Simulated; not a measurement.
# GaSb: how the settings move a single-point run

Aim: see which settings change the result for GaSb, by how much, and at what cost. The cell is built on a prototype (CsCl type) and needn't be the phase found in nature.

Program: an electronic-structure code. Level of theory: reference: DFT, PBE, plane waves, PAW. These are calculated values, not measurements.

7 further runs of the same task are left out: 5 for a known fault of the program, 2 that didn't finish.

**1. The structure to begin with**

Symmetry: Pm-3m, No. 221, cubic system. Conventional cell: a = 3.582 Å, b = 3.582 Å, c = 3.582 Å, α = 90.00°, β = 90.00°, γ = 90.00°. Ga (site symmetry m-3m) is surrounded by 8 Sb at 3.10 Å. Sb (site symmetry m-3m) is surrounded by 8 Ga at 3.10 Å.

Coordinates:

```cif
data_structure
_symmetry_space_group_name_H-M 'Pm-3m'
_symmetry_Int_Tables_number 221
_cell_length_a 3.5818
_cell_length_b 3.5818
_cell_length_c 3.5818
_cell_angle_alpha 90.000
_cell_angle_beta 90.000
_cell_angle_gamma 90.000
_cell_volume 45.95
loop_
_atom_site_label
_atom_site_type_symbol
_atom_site_symmetry_multiplicity
_atom_site_Wyckoff_symbol
_atom_site_fract_x
_atom_site_fract_y
_atom_site_fract_z
_atom_site_occupancy
Ga1 Ga 1 a 0.00000 0.00000 0.00000 1
Sb1 Sb 1 b 0.50000 0.50000 0.50000 1
```

**2. Reference**

Input file input.yaml:

```yaml
crystal:
  lattice:
    - [3.5818184809, 0.0, 0.0]
    - [0.0, 3.5818184809, 0.0]
    - [0.0, 0.0, 3.5818184809]
  atoms:
    - { symbol: Ga, position: [0.0, 0.0, 0.0] }
    - { symbol: Sb, position: [0.5, 0.5, 0.5] }
kpoints:
  mp_grid: { grid: [6, 6, 6] }
hamiltonian:
  xc: pbe
scf:
  occupations: { method: fermi_dirac, width: 0.02 }
  n_extra_bands: 4
output:
  forces: true
  stress: true
  eigenvalues: true
```

Command:

```
> dft run input.yaml --threads 4 --pin off --max-ram 3686MiB --backend cpu --events-out ev --progress --plain --runs-dir out
```

From the output:

```text
[...]
Basis set: ecut = 420 eV, 895 PW (Γ), exchange–correlation on 48×48×48 points (8 copies of the dense FFT grid, shifted against one another)
[...]
k-points: 20 of 216
[...]
SCF iter   1: F=—  HF=-10267.247868 eV  |F-HF|=—  |Δ(HF+E_count)|=         —  Δρ=1.30e-3  dr2=8.52e-4  ethr=1.77e-3  ⟨swp⟩=6.7  Hψ=1831  notcnv=0
preconditioner: auto → Kerker (q_TF=auto, 2.512 Å⁻¹)  [metal: Δε(μ)=0.028 eV  Ē_g=14.045 eV  σ=0.020 eV  W_gap=0.34  n_scr=18 (ndim 8)  ℏωp=23.2 eV  f_vac=0.000  D(μ)=2.48/eV (n_scr^D=26)]
SCF iter   2: F=—  HF=-10267.246865 eV  |F-HF|=—  |Δ(HF+E_count)|=   1.00e-3  Δρ=7.36e-4  dr2=2.03e-4  ethr=3.04e-6  ⟨swp⟩=2.0  Hψ=808  notcnv=0
[...]
SCF iter   6: F=—  HF=-10267.246856 eV  |F-HF|=—  |Δ(HF+E_count)|=   7.56e-7  Δρ=1.95e-5  dr2=1.47e-7  ethr=2.52e-9  ⟨swp⟩=2.0  Hψ=527  notcnv=0
SCF iter   7: F=-10267.246856 eV  HF=-10267.246856 eV  |F-HF|=4.93e-10  |Δ(HF+E_count)|=   5.19e-8  Δρ=2.30e-6  dr2=1.39e-9  ethr=3.57e-10  ⟨swp⟩=5.0  Hψ=1310  notcnv=0
[...]
SCF converged after 7 iterations
Free energy (F): -10267.246856 eV
[...]
E sigma→0 (E₀):  -10267.245512 eV
[...]
Fermi energy:    10.755253 eV
[...]
  P = ⅓ Tr σ = 0.9850 GPa (9.850 kbar)
[...]
```

Run time: 0.51 s. Hardware: 4 threads of Arm Neoverse V1, shared host; peak memory 0.32 GiB.

**3. Variant: xc lda**

input.yaml, as its differences from that of step 2:

```diff
@@ -11,3 +11,3 @@
 hamiltonian:
-  xc: pbe
+  xc: lda
 scf:
```

Command:

```
> dft run input.yaml --threads 4 --pin off --max-ram 3686MiB --backend cpu --events-out ev --progress --plain --runs-dir out
```

The program printed:

```text
Warning: RAYON_NUM_THREADS=4 ignored (pool sized by the plan → 4); use --threads N
scf.n_extra_bands = 4 over 14 filled bands (N_el = 28.0): the run solves 18 bands
Engine: dft, aarch64-unknown-linux-gnu
Pseudopotentials: kind: paw
Pseudopotential: Ga, paw, valence charge 13, recommended cutoff 420 eV (normal), Ga.paw
Pseudopotential: Sb, paw, valence charge 15, recommended cutoff 420 eV (normal), Sb.paw
Functional definition: SPW92
  exchange = slater_x
  correlation = pw_c
Crystal: 2 atoms, lattice volume = 45.953 Å³
Basis set: ecut = 420 eV, 895 PW (Γ)
Bands: 18, of which v1, the nominal top of the filled ones, is band 14 counted from 1 (13 counted from 0)
Symmetry: 48 space group operations
Space group: Pm-3m (ITA 221), of the structure as read, at distance tolerance 3.6e-5 Å
k-points: 20 of 216
Non-local potential: Ga, projectors of the file, l = 0: 2, l = 1: 2, l = 2: 3, l = 3: 1
Non-local potential: Sb, projectors of the file, l = 0: 2, l = 1: 2, l = 2: 2, l = 3: 2
PAW form: soft (Blöchl's): semilocal exchange-correlation on the pseudo side does not see the compensation charge
PAW frozen core: Ga, regenerated for the run's functional, and the local potential with it (the file was generated under x = pbe(κ = 0.804, μ = 0.2195149727645171), c = pbe(β = 0.06672455060314922))
PAW frozen core: Sb, regenerated for the run's functional, and the local potential with it (the file was generated under x = pbe(κ = 0.804, μ = 0.2195149727645171), c = pbe(β = 0.06672455060314922))
PAW one-centre angular grid: Ga, 590 points (default); XC on 64 Gauss nodes
PAW one-centre angular grid: Sb, 590 points (default); XC on 64 Gauss nodes
Initial density: superposition of atomic densities (neutral atoms: chi_scale 0, normalization atom), corrected by the library's trained network
Initial wavefunctions: pseudopotential atomic-orbital guess
Functional: x = slater, c = lda
SCF iter   1: F=—  HF=-10042.508365 eV  |F-HF|=—  |Δ(HF+E_count)|=         —  Δρ=6.31e-3  dr2=8.60e-3  ethr=1.77e-3  ⟨swp⟩=6.8  Hψ=1847  notcnv=0
preconditioner: auto → Resta (q_TF=auto, 2.512 Å⁻¹)  ε∞=3.0  [insulator: Δε(μ)=0.241 eV  Ē_g=20.714 eV  σ=0.020 eV  W_gap=0.62  n_scr=18 (ndim 8)  ℏωp=29.0 eV  f_vac=0.000  D(μ)=3.46/eV (n_scr^D=32)  ε∞_Penn≈3.0]
SCF iter   2: F=—  HF=-10042.504514 eV  |F-HF|=—  |Δ(HF+E_count)|=   3.85e-3  Δρ=3.11e-3  dr2=2.04e-3  ethr=3.07e-5  ⟨swp⟩=2.0  Hψ=755  notcnv=0  defer=3
SCF iter   3: F=—  HF=-10042.503949 eV  |F-HF|=—  |Δ(HF+E_count)|=   5.65e-4  Δρ=9.41e-4  dr2=3.14e-4  ethr=7.27e-6  ⟨swp⟩=2.0  Hψ=694  notcnv=0  defer=3
SCF iter   4: F=—  HF=-10042.503729 eV  |F-HF|=—  |Δ(HF+E_count)|=   2.20e-4  Δρ=2.09e-4  dr2=2.24e-5  ethr=1.12e-6  ⟨swp⟩=2.0  Hψ=531  notcnv=0  defer=3
SCF iter   5: F=—  HF=-10042.503721 eV  |F-HF|=—  |Δ(HF+E_count)|=   8.03e-6  Δρ=1.44e-4  dr2=5.60e-6  ethr=7.98e-8  ⟨swp⟩=2.0  Hψ=640  notcnv=0  defer=3
SCF iter   6: F=—  HF=-10042.503717 eV  |F-HF|=—  |Δ(HF+E_count)|=   3.55e-6  Δρ=4.43e-5  dr2=4.76e-7  ethr=2.00e-8  ⟨swp⟩=2.0  Hψ=600  notcnv=0  defer=3
SCF iter   7: F=-10042.503717 eV  HF=-10042.503717 eV  |F-HF|=3.85e-8  |Δ(HF+E_count)|=   3.15e-7  Δρ=1.16e-5  dr2=3.62e-8  ethr=3.57e-10  ⟨swp⟩=6.0  Hψ=1697  notcnv=0
SCF 1 converged in 7 iterations: F = -10042.503717 eV  dr2 = 3.62e-8
SCF converged after 7 iterations
Free energy (F): -10042.503717 eV
Harris-Foulkes:  -10042.503717 eV  (|F-HF|=3.85e-8)
Internal energy: -10042.499677 eV  (E = F + TS)
E sigma→0 (E₀):  -10042.501697 eV
Entropy (-TS):   -0.004040 eV (-2.020 meV/atom)
Fermi energy:    10.429699 eV
--- Per-component energies (eV) ---
  E_band       = -186.206148
  E_kinetic    = 323.137690
  E_local      = -3237.737817  (includes V_loc(G=0)·N_el)
  E_nonlocal   = 789.184040
  E_hartree    = 1498.163074
  E_xc         = -207.407902
  E_vxc        = -156.583955  (∫ρ·V_xc dr)
  E_paw        = -6334.372142  (= ΣΔE_a)
  E_vpaw       = -900.521147  (= ΣTr[D̂ρ^β])
  E_aug_tail   = -0.000128  (compensation charges beyond the density's cutoff)
  E_ewald      = -2875.753797
  E_core_change = 2.287303  (= ΣΔE_core)
  E_smearing   = -0.004040  (= −TS)
  E_closure    = -0.000000  (closes the sum)
  Σ components = -10042.503717   (vs F -10042.503717, Δ=0.00e0)
--- Forces (eV/Å), atoms counted from 1 ---
  atom   1  Ga    -0.00000000     0.00000000    -0.00000000
  atom   2  Sb     0.00000000     0.00000000    -0.00000000
  max |Σ_I F_I| component: 4.08e-29 eV/Å
--- Stress (GPa, compression-positive) ---
       -3.241845      -0.000000       0.000000
        0.000000      -3.241845       0.000000
        0.000000       0.000000      -3.241845
  P = ⅓ Tr σ = -3.2418 GPa (-32.418 kbar)
--- Band table (eV; the first three rows and the last of 20) ---
  k-point 0: bands = ["-18.6197", "-18.6197", "-18.5856", "-18.5856", "-18.5856", "-4.4396", "-4.4396", "-4.3894", "-4.3894", "-4.3894", "-1.8406", "8.2173", "9.8644", "9.8644", "9.8644", "14.6474", "14.6474", "19.0839"]
  k-point 1: bands = ["-18.6194", "-18.6105", "-18.5882", "-18.5882", "-18.5853", "-4.4387", "-4.4272", "-4.3958", "-4.3958", "-4.3893", "-1.5328", "6.4167", "10.2061", "10.2061", "10.4428", "14.9275", "16.6990", "17.6403"]
  k-point 2: bands = ["-18.6187", "-18.5933", "-18.5933", "-18.5919", "-18.5848", "-4.4370", "-4.4085", "-4.4085", "-4.4031", "-4.3891", "-0.6613", "3.9030", "11.1663", "11.1663", "11.4177", "15.0784", "15.5908", "15.5908"]
  k-point 19: bands = ["-18.6069", "-18.6069", "-18.6069", "-18.5618", "-18.5618", "-4.4465", "-4.4465", "-4.4465", "-4.3524", "-4.3524", "3.0649", "7.0085", "8.0165", "8.0165", "8.0165", "9.7955", "9.7955", "9.7955"]
```

Run time: 0.55 s. Hardware: 4 threads of Arm Neoverse V1, shared host; peak memory 0.31 GiB.

After a change of functional the difference of the totals has no physical meaning; the pressure goes from 1.0 to -3.2 GPa. At this fixed cell a lower pressure means that this functional prefers a smaller volume than the reference.

**4. Variant: occupations.method cold, occupations.width 0.2**

input.yaml, as its differences from that of step 2:

```diff
@@ -13,3 +13,3 @@
 scf:
-  occupations: { method: fermi_dirac, width: 0.02 }
+  occupations: { method: cold, width: 0.2 }
   n_extra_bands: 4
```

Command:

```
> dft run input.yaml --threads 4 --pin off --max-ram 3686MiB --backend cpu --events-out ev --progress --plain --runs-dir out
```

The program printed:

```text
Warning: RAYON_NUM_THREADS=4 ignored (pool sized by the plan → 4); use --threads N
scf.n_extra_bands = 4 over 14 filled bands (N_el = 28.0): the run solves 18 bands
Engine: dft, aarch64-unknown-linux-gnu
Pseudopotentials: kind: paw
Pseudopotential: Ga, paw, valence charge 13, recommended cutoff 420 eV (normal), Ga.paw
Pseudopotential: Sb, paw, valence charge 15, recommended cutoff 420 eV (normal), Sb.paw
Functional definition: PBE
  parameter kappa = 0.804
  parameter beta = 0.06672455060314922
  exchange = pbe_x(kappa = kappa, mu = beta*pi^2/3)
  correlation = pbe_c(beta = beta)
Crystal: 2 atoms, lattice volume = 45.953 Å³
Basis set: ecut = 420 eV, 895 PW (Γ), exchange–correlation on 48×48×48 points (8 copies of the dense FFT grid, shifted against one another)
Bands: 18, of which v1, the nominal top of the filled ones, is band 14 counted from 1 (13 counted from 0)
Symmetry: 48 space group operations
Space group: Pm-3m (ITA 221), of the structure as read, at distance tolerance 3.6e-5 Å
k-points: 20 of 216
Non-local potential: Ga, projectors of the file, l = 0: 2, l = 1: 2, l = 2: 3, l = 3: 1
Non-local potential: Sb, projectors of the file, l = 0: 2, l = 1: 2, l = 2: 2, l = 3: 2
PAW form: soft (Blöchl's): semilocal exchange-correlation on the pseudo side does not see the compensation charge
PAW one-centre angular grid: Ga, 590 points (default); XC on 64 Gauss nodes
PAW one-centre angular grid: Sb, 590 points (default); XC on 64 Gauss nodes
Initial density: superposition of atomic densities (neutral atoms: chi_scale 0, normalization atom), corrected by the library's trained network
Initial wavefunctions: pseudopotential atomic-orbital guess
Functional: x = pbe(κ = 0.804, μ = 0.2195149727645171), c = pbe(β = 0.06672455060314922)
SCF iter   1: F=—  HF=-10267.250024 eV  |F-HF|=—  |Δ(HF+E_count)|=         —  Δρ=1.32e-3  dr2=1.43e-3  ethr=1.77e-3  ⟨swp⟩=5.5  Hψ=1660  notcnv=0
preconditioner: auto → Resta (q_TF=auto, 2.512 Å⁻¹)  ε∞=3.7  [insulator: Δε(μ)=0.193 eV  Ē_g=14.058 eV  σ=0.200 eV  W_gap=0.64  n_scr=18 (ndim 8)  ℏωp=23.2 eV  f_vac=0.000  D(μ)=1.23/eV (n_scr^D=6)  ε∞_Penn≈3.7]
SCF iter   2: F=—  HF=-10267.248827 eV  |F-HF|=—  |Δ(HF+E_count)|=   1.20e-3  S|Δr|=    0.00e0  Δρ=6.47e-4  dr2=1.97e-4  ethr=5.11e-6  ⟨swp⟩=2.0  Hψ=752  notcnv=0
SCF iter   3: F=—  HF=-10267.248807 eV  |F-HF|=—  |Δ(HF+E_count)|=   1.98e-5  S|Δr|=    0.00e0  Δρ=2.02e-4  dr2=2.07e-5  ethr=7.04e-7  ⟨swp⟩=2.8  Hψ=651  notcnv=0
SCF iter   4: F=—  HF=-10267.248806 eV  |F-HF|=—  |Δ(HF+E_count)|=   1.20e-6  S|Δr|=    0.00e0  Δρ=6.64e-5  dr2=8.14e-7  ethr=7.41e-8  ⟨swp⟩=2.3  Hψ=530  notcnv=0
SCF iter   5: F=—  HF=-10267.248807 eV  |F-HF|=—  |Δ(HF+E_count)|=   3.40e-7  S|Δr|=    0.00e0  Δρ=2.80e-5  dr2=1.88e-7  ethr=3.57e-10  ⟨swp⟩=6.5  Hψ=1799  notcnv=0
SCF iter   6: F=-10267.248807 eV  HF=-10267.248807 eV  |F-HF|=1.20e-8  |Δ(HF+E_count)|=   1.27e-7  S|Δr|=    0.00e0  Δρ=6.89e-6  dr2=1.33e-8  ethr=3.57e-10  ⟨swp⟩=5.2  Hψ=1533  notcnv=0
SCF 1 converged in 6 iterations: F = -10267.248807 eV  dr2 = 1.33e-8
SCF converged after 6 iterations
Stability not checked: this state was not tested for a lower state beside it, because cold or Methfessel-Paxton smearing, or corrected tetrahedra, fill the levels in a way that the test cannot read (fill_not_monotonic; see scf.lower_state_search)
Free energy (F): -10267.248807 eV
Harris-Foulkes:  -10267.248807 eV  (|F-HF|=1.20e-8)
Internal energy: -10267.245956 eV  (E = F + TS)
E sigma→0 (E₀):  -10267.247857 eV
Entropy (-TS):   -0.002851 eV (-1.425 meV/atom)
Fermi energy:    10.732383 eV
--- Per-component energies (eV) ---
  E_band       = -177.071289
  E_kinetic    = 321.287171
  E_local      = -3227.757695  (includes V_loc(G=0)·N_el)
  E_nonlocal   = 783.462666
  E_hartree    = 1499.169802
  E_xc         = -208.121709
  E_vxc        = -154.686553  (∫ρ·V_xc dr)
  E_paw        = -6559.532281  (= ΣΔE_a)
  E_vpaw       = -897.717327  (= ΣTr[D̂ρ^β])
  E_aug_tail   = -0.000114  (compensation charges beyond the density's cutoff)
  E_ewald      = -2875.753797
  E_smearing   = -0.002851  (= −TS)
  E_closure    = 0.000000  (closes the sum)
  Σ components = -10267.248807   (vs F -10267.248807, Δ=0.00e0)
--- Forces (eV/Å), atoms counted from 1 ---
  atom   1  Ga    -0.00000000    -0.00000000     0.00000000
  atom   2  Sb     0.00000000    -0.00000000     0.00000000
  max |Σ_I F_I| component: 5.67e-29 eV/Å
--- Stress (GPa, compression-positive) ---
        1.367957       0.000000       0.000000
        0.000000       1.367957       0.000000
        0.000000       0.000000       1.367957
  P = ⅓ Tr σ = 1.3680 GPa (13.680 kbar)
--- Band table (eV; the first three rows and the last of 20) ---
  k-point 0: bands = ["-18.4137", "-18.4137", "-18.3795", "-18.3795", "-18.3795", "-4.0271", "-4.0271", "-3.9758", "-3.9758", "-3.9758", "-1.4701", "8.7304", "10.2156", "10.2156", "10.2156", "14.8679", "14.8679", "19.5700"]
  k-point 1: bands = ["-18.4134", "-18.4046", "-18.3821", "-18.3821", "-18.3793", "-4.0263", "-4.0148", "-3.9822", "-3.9822", "-3.9756", "-1.1603", "6.8340", "10.5591", "10.5591", "10.8546", "15.1484", "16.9700", "18.0850"]
  k-point 2: bands = ["-18.4127", "-18.3871", "-18.3871", "-18.3863", "-18.3787", "-4.0245", "-3.9950", "-3.9950", "-3.9906", "-3.9754", "-0.2805", "4.2766", "11.5261", "11.5261", "11.8430", "15.5147", "15.9717", "15.9717"]
  k-point 19: bands = ["-18.4005", "-18.4005", "-18.4005", "-18.3567", "-18.3567", "-4.0336", "-4.0336", "-4.0336", "-3.9395", "-3.9395", "3.5460", "7.4691", "8.3331", "8.3331", "8.3331", "10.0961", "10.0961", "10.0961"]
```

It took 0.51 s on 4 threads of Arm Neoverse V1, shared host; peak memory 0.32 GiB.

Changing the smearing moves the energy by -1.2 meV/atom (σ→0 values), and the pressure goes from 1.0 to 1.4 GPa. Cost: 6 SCF cycles against 7.

**5. Changing settings: ecutwfc 750**

input.yaml, as its differences from that of step 2:

```diff
@@ -19 +19,3 @@
   eigenvalues: true
+basis:
+  ecutwfc: 750
```

Command:

```
> dft run input.yaml --threads 4 --pin off --max-ram 3686MiB --backend cpu --events-out ev --progress --plain --runs-dir out
```

The program printed:

```text
Warning: RAYON_NUM_THREADS=4 ignored (pool sized by the plan → 4); use --threads N
scf.n_extra_bands = 4 over 14 filled bands (N_el = 28.0): the run solves 18 bands
Engine: dft, aarch64-unknown-linux-gnu
Pseudopotentials: kind: paw
Pseudopotential: Ga, paw, valence charge 13, recommended cutoff 420 eV (normal), Ga.paw
Pseudopotential: Sb, paw, valence charge 15, recommended cutoff 420 eV (normal), Sb.paw
Functional definition: PBE
  parameter kappa = 0.804
  parameter beta = 0.06672455060314922
  exchange = pbe_x(kappa = kappa, mu = beta*pi^2/3)
  correlation = pbe_c(beta = beta)
Crystal: 2 atoms, lattice volume = 45.953 Å³
Basis set: ecut = 750 eV, 2103 PW (Γ), exchange–correlation on 64×64×64 points (8 copies of the dense FFT grid, shifted against one another)
Bands: 18, of which v1, the nominal top of the filled ones, is band 14 counted from 1 (13 counted from 0)
Symmetry: 48 space group operations
Space group: Pm-3m (ITA 221), of the structure as read, at distance tolerance 3.6e-5 Å
k-points: 20 of 216
Non-local potential: Ga, projectors of the file, l = 0: 2, l = 1: 2, l = 2: 3, l = 3: 1
Non-local potential: Sb, projectors of the file, l = 0: 2, l = 1: 2, l = 2: 2, l = 3: 2
PAW form: soft (Blöchl's): semilocal exchange-correlation on the pseudo side does not see the compensation charge
PAW one-centre angular grid: Ga, 590 points (default); XC on 64 Gauss nodes
PAW one-centre angular grid: Sb, 590 points (default); XC on 64 Gauss nodes
Initial density: superposition of atomic densities (neutral atoms: chi_scale 0, normalization atom), corrected by the library's trained network
Initial wavefunctions: pseudopotential atomic-orbital guess
Functional: x = pbe(κ = 0.804, μ = 0.2195149727645171), c = pbe(β = 0.06672455060314922)
SCF iter   1: F=—  HF=-10267.251027 eV  |F-HF|=—  |Δ(HF+E_count)|=         —  Δρ=1.37e-3  dr2=8.18e-4  ethr=1.77e-3  ⟨swp⟩=6.8  Hψ=1971  notcnv=0
preconditioner: auto → Kerker (q_TF=auto, 2.512 Å⁻¹)  [metal: Δε(μ)=0.028 eV  Ē_g=14.044 eV  σ=0.020 eV  W_gap=0.34  n_scr=18 (ndim 8)  ℏωp=23.2 eV  f_vac=0.000  D(μ)=2.48/eV (n_scr^D=26)]
SCF iter   2: F=—  HF=-10267.249810 eV  |F-HF|=—  |Δ(HF+E_count)|=   1.22e-3  Δρ=8.23e-4  dr2=2.00e-4  ethr=2.92e-6  ⟨swp⟩=2.1  Hψ=852  notcnv=0  defer=3
SCF iter   3: F=—  HF=-10267.249826 eV  |F-HF|=—  |Δ(HF+E_count)|=   1.56e-5  Δρ=3.03e-4  dr2=2.61e-5  ethr=7.13e-7  ⟨swp⟩=2.6  Hψ=645  notcnv=0  defer=3
SCF iter   4: F=—  HF=-10267.249825 eV  |F-HF|=—  |Δ(HF+E_count)|=   4.78e-7  Δρ=9.09e-5  dr2=2.90e-6  ethr=9.33e-8  ⟨swp⟩=2.1  Hψ=501  notcnv=0  defer=3
SCF iter   5: F=—  HF=-10267.249825 eV  |F-HF|=—  |Δ(HF+E_count)|=   4.59e-8  Δρ=4.53e-5  dr2=6.64e-7  ethr=1.03e-8  ⟨swp⟩=2.5  Hψ=637  notcnv=0  defer=3
SCF iter   6: F=-10267.249825 eV  HF=-10267.249825 eV  |F-HF|=1.17e-7  |Δ(HF+E_count)|=   1.85e-7  Δρ=1.61e-5  dr2=7.86e-8  ethr=3.57e-10  ⟨swp⟩=4.2  Hψ=1822  notcnv=0
SCF 1 converged in 6 iterations: F = -10267.249825 eV  dr2 = 7.86e-8
SCF converged after 6 iterations
Free energy (F): -10267.249825 eV
Harris-Foulkes:  -10267.249825 eV  (|F-HF|=1.17e-7)
Internal energy: -10267.247140 eV  (E = F + TS)
E sigma→0 (E₀):  -10267.248483 eV
Entropy (-TS):   -0.002685 eV (-1.342 meV/atom)
Fermi energy:    10.754855 eV
--- Per-component energies (eV) ---
  E_band       = -177.351717
  E_kinetic    = 321.066224
  E_local      = -3227.708995  (includes V_loc(G=0)·N_el)
  E_nonlocal   = 783.904273
  E_hartree    = 1499.207317
  E_xc         = -208.012316
  E_vxc        = -154.558598  (∫ρ·V_xc dr)
  E_paw        = -6559.949844  (= ΣΔE_a)
  E_vpaw       = -898.484456  (= ΣTr[D̂ρ^β])
  E_aug_tail   = -0.000002  (compensation charges beyond the density's cutoff)
  E_ewald      = -2875.753797
  E_smearing   = -0.002685  (= −TS)
  E_closure    = -0.000000  (closes the sum)
  Σ components = -10267.249825   (vs F -10267.249825, Δ=0.00e0)
--- Forces (eV/Å), atoms counted from 1 ---
  atom   1  Ga    -0.00000000    -0.00000000     0.00000000
  atom   2  Sb     0.00000000    -0.00000000     0.00000000
  max |Σ_I F_I| component: 4.57e-29 eV/Å
--- Stress (GPa, compression-positive) ---
        0.981616      -0.000000       0.000000
        0.000000       0.981616       0.000000
       -0.000000       0.000000       0.981616
  P = ⅓ Tr σ = 0.9816 GPa (9.816 kbar)
--- Band table (eV; the first three rows and the last of 20) ---
  k-point 0: bands = ["-18.4393", "-18.4393", "-18.4048", "-18.4048", "-18.4048", "-4.0265", "-4.0265", "-3.9753", "-3.9753", "-3.9753", "-1.4760", "8.7295", "10.2106", "10.2106", "10.2106", "14.8644", "14.8644", "19.5682"]
  k-point 1: bands = ["-18.4389", "-18.4302", "-18.4073", "-18.4073", "-18.4045", "-4.0256", "-4.0141", "-3.9817", "-3.9817", "-3.9752", "-1.1664", "6.8317", "10.5539", "10.5539", "10.8518", "15.1448", "16.9651", "18.0840"]
  k-point 2: bands = ["-18.4383", "-18.4124", "-18.4124", "-18.4119", "-18.4040", "-4.0238", "-3.9945", "-3.9945", "-3.9900", "-3.9750", "-0.2876", "4.2748", "11.5197", "11.5197", "11.8407", "15.5124", "15.9710", "15.9710"]
  k-point 19: bands = ["-18.4257", "-18.4257", "-18.4257", "-18.3823", "-18.3823", "-4.0331", "-4.0331", "-4.0331", "-3.9388", "-3.9388", "3.5325", "7.4758", "8.3256", "8.3256", "8.3256", "10.0974", "10.0974", "10.0974"]
```

Wall time 0.84 s (4 threads of Arm Neoverse V1, shared host); peak memory 0.39 GiB.

Changing the cutoff moves the energy by -1.5 meV/atom. More plane waves (750 against 420 eV) lower the energy, so the reference carries about that much basis error.

(Part 1 of 2 ends here.)
